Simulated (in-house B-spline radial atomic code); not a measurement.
**Po⁷⁰⁺: Hartree-Fock with and without relativity**

Wanted: relativistic shifts in Po⁷⁰⁺, shell by shell.

Program: in-house B-spline radial atomic code version 1. Level of theory: Hartree-Fock averaged over the configuration, non-relativistic (point nucleus) and Dirac-Coulomb (finite nucleus); spherical all-electron atom at the radial basis limit. These are calculated values, not measurements, unless marked.

## (1) The atom as given

```
element       : polonium (Z = 84)
charge        : +70
electrons     : 14
configuration : [Ne] 3s2 3p2
nucleus       : point (non-relativistic run); Fermi, rms radius 5.563 fm (Dirac runs)
```

Outer shells as boxes (Hund's rule):

[Ne] 3s2 3p2
```
[Ne] core
3s [↑↓]
3p [↑ ][↑ ][  ]
```

The boxes draw the filling by Hund's rule, which heavy ions in jj coupling don't follow; these runs average over all states of the configuration.

## (2) Non-relativistic run

Input settings:

```ini
Z = 84
electrons = 14.0
configuration = [Ne] 3s2 3p2
hamiltonian = nr
method = hf
spin_polarised = False
```

## (3) Dirac-Coulomb run

Input settings:

```ini
Z = 84
electrons = 14.0
configuration = [Ne] 3s2 3p2
hamiltonian = dirac
method = hf
spin_polarised = False
nucleus = fermi
rms_radius = 5.5628
mass_number = 209
atomic_mass = 208.982430361
speed_of_light = 137.035999084
```

## (4) Dirac-Coulomb run in the lowest jj configuration, 1s2 2s2 2p6 3s2 3p-2

In configurations, a minus sign after the shell means j = l − 1/2 and a plus sign j = l + 1/2; the count of electrons follows.

Settings: those of step 3 with these lines changed.

```diff
@@ -2,3 +2,3 @@
 electrons = 14.0
-configuration = [Ne] 3s2 3p2
+configuration = 1s2 2s2 2p6 3s2 3p-2
 hamiltonian = dirac
```

How much does each shell's level and mean radius change with the Dirac Hamiltonian, and the total energy?

**Answer**, as computed:

Levels and radii; the Dirac values are averaged over j with the occupations as weights.

| shell | ε non-rel. (eV) | ε Dirac (eV) | <r> non-rel. (bohr) | <r> Dirac (bohr) | change of <r> (%) |
| --- | --- | --- | --- | --- | --- |
| 1s | -89788.8 | -100031.9 | 0.01800 | 0.01553 | -13.75 |
| 2s | -20112.1 | -23053.9 | 0.07452 | 0.06382 | -14.36 |
| 2p | -19644.5 | -20746.5 | 0.06297 | 0.05816 | -7.64 |
| 3s | -8365.74 | -9287.08 | 0.1746 | 0.1559 | -10.69 |
| 3p | -8210.97 | -8631.79 | 0.1643 | 0.1545 | -5.96 |

What this shows: The total energy moves by -1434.97 hartree, or -9.8 %, between the two Hamiltonians (nuclear size included). The first-order mass-velocity and Darwin terms of the non-relativistic run add up to -1148.75 hartree, 80 % of it. Averaged over j, the 2s shell contracts most (-14.36 %). Spin-orbit coupling splits the 3p level by 675.00 eV and the 2p level by 2523.27 eV. The lowest jj configuration lies 891.37 eV below the average over the whole configuration. Breit terms add 20.9 hartree and QED terms 18.0 hartree.

Cost: 3 timed runs behind this took 0.04 to 0.67 s of wall time each, on one thread (processor not recorded).
